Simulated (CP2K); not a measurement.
# Si2HF4 (SMILES F[SiH][Si](F)(F)F) at PM6

What is the energy difference between two shapes of Si2HF4 at PM6? 

Program for the calculation: CP2K 2026.2.

3 further runs of the same task are left out: 3 set aside as unsound or not needed.

**1. Starting point**

The species is Si2HF4 (7 atoms), meant as a doublet with charge 0. As SMILES, `F[SiH][Si](F)(F)F`. The coordinates come from a GFN2-xTB relaxation.

Bond lengths: F1–Si2 1.622 Å, Si2–Si3 2.252 Å, Si3–F4 1.590 Å, Si3–F5 1.591 Å, Si3–F6 1.597 Å, Si2–H7 1.460 Å. Angles: F1–Si2–Si3 110.4°, Si2–Si3–F4 113.3°, Si2–Si3–F5 106.2°, Si2–Si3–F6 128.1°, F4–Si3–F5 103.8°, F4–Si3–F6 101.2°, F5–Si3–F6 101.6°, F1–Si2–H7 102.0°, Si3–Si2–H7 120.8°.

**2. Energy and forces at PM6**

File qs.inp:

```
&GLOBAL
  PROJECT_NAME qs
  RUN_TYPE ENERGY_FORCE
  PRINT_LEVEL MEDIUM
&END GLOBAL

&FORCE_EVAL
  METHOD QS
  &DFT
    CHARGE 0
    MULTIPLICITY 2
    SPIN_POLARIZED T
    &QS
      METHOD PM6
      EPS_DEFAULT 1.0E-10
      &SE
        &COULOMB
          CUTOFF [angstrom] 50
          RC_RANGE [angstrom] 0
        &END COULOMB
        &EXCHANGE
          CUTOFF [angstrom] 50
          RC_RANGE [angstrom] 0
        &END EXCHANGE
      &END SE
    &END QS
    &POISSON
      PERIODIC NONE
      POISSON_SOLVER ANALYTIC
    &END POISSON
    &SCF
      SCF_GUESS ATOMIC
      EPS_SCF 1.0E-07
      MAX_SCF 100
      ADDED_MOS 4
      &DIAGONALIZATION
        ALGORITHM STANDARD
      &END DIAGONALIZATION
      &MIXING
        METHOD DIRECT_P_MIXING
        ALPHA 0.4
      &END MIXING
    &END SCF
    &PRINT
      &MOMENTS
        PERIODIC F
        REFERENCE COM
        MAX_MOMENT 1
      &END MOMENTS
      &MO ON
        ENERGIES T
        OCCUPATION_NUMBERS T
        NDIGITS 6
        &EACH
          QS_SCF 0
        &END EACH
        ADD_LAST NUMERIC
      &END MO
      &HIRSHFELD OFF
      &END HIRSHFELD
    &END PRINT
  &END DFT
  &SUBSYS
    &CELL
      ABC [angstrom] 15.9 15.9 14.2
      PERIODIC NONE
    &END CELL
    &COORD
      F     -0.011230    -2.202080     1.035870
      Si     0.698500    -1.213690    -0.036360
      Si    -0.457670     0.709960    -0.215780
      F     -1.840230     0.542240    -0.982270
      F      0.395050     1.651800    -1.173550
      F     -0.868560     1.723860     0.947950
      H      2.084140    -1.212090     0.424150
    &END COORD
    &TOPOLOGY
      &CENTER_COORDINATES
      &END CENTER_COORDINATES
    &END TOPOLOGY
  &END SUBSYS
  &PRINT
    &FORCES ON
    &END FORCES
  &END PRINT
&END FORCE_EVAL
```

Launch:

```sh
OMP_NUM_THREADS=1 cp2k.psmp -i qs.inp > qs.out 2>&1
```

The program printed:

```text
CP2K| version string:                                       CP2K version 2026.2
[...]
 GLOBAL| Method name                                                        CP2K
[...]
 GLOBAL| Run type                                                   ENERGY_FORCE
[...]
                             - Atoms:                                          7
[...]
                             - Spherical basis functions:                     35
[...]
 Number of electrons:                                                         19
[...]
     1 P_Mix/Diag. 0.40E+00    0.0     0.47038356       -70.3861024755 -7.04E+01
[...]
    31 DIIS/Diag.  0.70E-07    0.0     0.00000010       -75.3345832362 -1.71E-13
  *** SCF run converged in    31 steps ***
  Core-core repulsion energy [eV]:                           2578.37338578017307
  Core Hamiltonian energy [eV]:                             -3462.92063708991736
  Two-electron integral energy [eV]:                        -2330.82202160843235
  Electronic energy [eV]:                                   -4628.33164789413331
  Total energy [eV]:                                        -2049.95826211396070
  Atomic reference energy [eV]:                              2035.67024660901552
  Heat of formation [kcal/mol]:                              -329.48949108009151
[...]
 SE_DIPOLE| Moment [Debye]         -2.20777894       1.25086410       0.45677480
 SE_DIPOLE| Derivative [a.u.]       0.00000000       0.00000000       0.00000000
 ENERGY| Total FORCE_EVAL ( QS ) energy [hartree]            -75.334583236201340
 FORCES| Atomic forces [hartree/bohr]
 FORCES|   Atom     x               y               z               |f|
 FORCES|      1 -2.74041676E-03 -1.26499891E-03 -3.59859550E-03   4.69680698E-03
 FORCES|      2 -2.92638432E-02  2.81690263E-02  6.24879075E-03   4.10963983E-02
 FORCES|      3  7.03504357E-03  1.99546178E-03 -9.22323228E-03   1.17703747E-02
 FORCES|      4  6.07365454E-03 -9.68303000E-03  3.10368857E-03   1.18441223E-02
 FORCES|      5  1.94975287E-03 -9.98180625E-03  4.61017019E-03   1.11665421E-02
 FORCES|      6  7.92926597E-03 -1.43577381E-02  8.68524027E-04   1.64247446E-02
 FORCES|      7  9.01654304E-03  5.12308513E-03 -2.00934577E-03   1.05632154E-02
 FORCES| Sum     0.00000000E+00 -2.22044605E-16  3.92047506E-16
 FORCES| Total atomic force                                       4.50560821E-16
[...]
```

Run time: 0.54 s. Hardware: 1 thread of Arm Neoverse N1, shared host; peak memory 0.14 GiB.

**3. The distorted shape at the same level**

File mol.inp:

```
&GLOBAL
 PROJECT_NAME mol
 RUN_TYPE ENERGY_FORCE
 PRINT_LEVEL MEDIUM
&END GLOBAL
&FORCE_EVAL
 METHOD Quickstep
 &DFT
  CHARGE 0
  MULTIPLICITY 2
  UKS T
  &QS
   METHOD PM6
   EPS_DEFAULT 1.0E-10
   &SE
    &COULOMB
     CUTOFF [angstrom] 50
     RC_RANGE [angstrom] 0
    &END COULOMB
    &EXCHANGE
     CUTOFF [angstrom] 50
     RC_RANGE [angstrom] 0
    &END EXCHANGE
   &END SE
  &END QS
  &POISSON
   PERIODIC NONE
   POISSON_SOLVER ANALYTIC
  &END POISSON
  &SCF
   SCF_GUESS ATOMIC
   EPS_SCF 1.0E-07
   MAX_SCF 100
   ADDED_MOS 4
   &DIAGONALIZATION
    ALGORITHM STANDARD
   &END DIAGONALIZATION
   &MIXING
    METHOD DIRECT_P_MIXING
    ALPHA 0.4
   &END MIXING
  &END SCF
  &PRINT
   &MOMENTS
    PERIODIC F
    REFERENCE COM
    MAX_MOMENT 1
   &END MOMENTS
   &MO ON
    ENERGIES T
    OCCUPATION_NUMBERS T
    NDIGITS 6
    &EACH
     QS_SCF 0
    &END EACH
    ADD_LAST NUMERIC
   &END MO
   &HIRSHFELD OFF
   &END HIRSHFELD
  &END PRINT
 &END DFT
 &SUBSYS
  &CELL
   ABC [angstrom] 16 15.9 14.2
   PERIODIC NONE
  &END CELL
  &COORD
   F      0.015617    -2.176853     1.033434
   Si     0.696668    -1.206155    -0.049816
   Si    -0.472335     0.698991    -0.222758
   F     -1.857051     0.552112    -1.000479
   F      0.402221     1.660693    -1.165764
   F     -0.898549     1.711434     0.938144
   H      2.095382    -1.226583     0.447696
  &END COORD
  &TOPOLOGY
   &CENTER_COORDINATES
   &END CENTER_COORDINATES
  &END TOPOLOGY
 &END SUBSYS
 &PRINT
  &FORCES ON
  &END FORCES
 &END PRINT
&END FORCE_EVAL
```

Launch:

```sh
OMP_NUM_THREADS=1 cp2k.psmp mol.inp > mol.out
```

The program printed:

```text
CP2K| version string:                                       CP2K version 2026.2
[...]
 GLOBAL| Method name                                                        CP2K
[...]
 GLOBAL| Run type                                                   ENERGY_FORCE
[...]
                             - Atoms:                                          7
[...]
                             - Spherical basis functions:                     35
[...]
 Number of electrons:                                                         19
[...]
     1 P_Mix/Diag. 0.40E+00    0.0     0.46963202       -70.3962846766 -7.04E+01
[...]
    32 DIIS/Diag.  0.70E-07    0.0     0.00000009       -75.3333849813 -1.42E-13
  *** SCF run converged in    32 steps ***
  Core-core repulsion energy [eV]:                           2577.94712546763049
  Core Hamiltonian energy [eV]:                             -3463.15577361390524
  Two-electron integral energy [eV]:                        -2329.43401558474034
  Electronic energy [eV]:                                   -4627.87278140627586
  Total energy [eV]:                                        -2049.92565593864492
  Atomic reference energy [eV]:                              2035.67024660901552
  Heat of formation [kcal/mol]:                              -328.73757475503243
[...]
 SE_DIPOLE| Moment [Debye]         -2.14905536       1.41020618       0.44423495
 SE_DIPOLE| Derivative [a.u.]       0.00000000       0.00000000       0.00000000
 ENERGY| Total FORCE_EVAL ( QS ) energy [hartree]            -75.333384981254511
 FORCES| Atomic forces [hartree/bohr]
 FORCES|   Atom     x               y               z               |f|
 FORCES|      1 -7.18276777E-03 -6.25715953E-03  7.12229672E-04   9.55256350E-03
 FORCES|      2 -1.92141045E-02  3.07117675E-02  5.74189780E-03   3.66792021E-02
 FORCES|      3  8.99084503E-03  7.87780724E-03 -1.33404747E-02   1.79126605E-02
 FORCES|      4  7.77102830E-03 -1.01681060E-02  3.67530942E-03   1.33149225E-02
 FORCES|      5 -1.47224410E-03 -1.36231142E-02  7.72947062E-03   1.57321791E-02
 FORCES|      6  8.16900369E-03 -1.47746918E-02  8.93918292E-04   1.69063074E-02
 FORCES|      7  2.93823935E-03  6.23349685E-03 -5.41235107E-03   8.76260678E-03
 FORCES| Sum     1.55431223E-15 -8.32667268E-17  9.78384040E-16
 FORCES| Total atomic force                                       1.83849264E-15
[...]
```

Run time: 0.54 s. Hardware: 1 thread of Arm Neoverse N1, shared host; peak memory 0.14 GiB.

**4. Results**

Level: PM6.

| quantity | value |
| --- | --- |
| first shape: total energy | -75.33458 Eh |
| first shape: dipole moment | 2.58 D |
| first shape: HOMO energy (highest over α and β) | -7.28 eV |
| first shape: LUMO energy (lowest over α and β) | -1.73 eV |
| first shape: heat of formation at this unrelaxed shape | -329.5 kcal/mol |
| first shape: largest force on an atom | 2.113 eV/Å |
| distorted shape: total energy | -75.33338 Eh |
| distorted shape: dipole moment | 2.61 D |
| distorted shape: HOMO energy (highest over α and β) | -7.28 eV |
| distorted shape: LUMO energy (lowest over α and β) | -1.75 eV |
| distorted shape: heat of formation at this unrelaxed shape | -328.7 kcal/mol |
| distorted shape: largest force on an atom | 1.886 eV/Å |
| energy change with the atoms displaced | 0.033 eV |

With the atoms displaced the energy rises by 0.03 eV (0.8 kcal/mol). The first shape isn't relaxed at this level, so the change isn't measured from a minimum. The largest force (first shape) is 2.11 eV/Å: the shape isn't a stationary point for this species at this level.
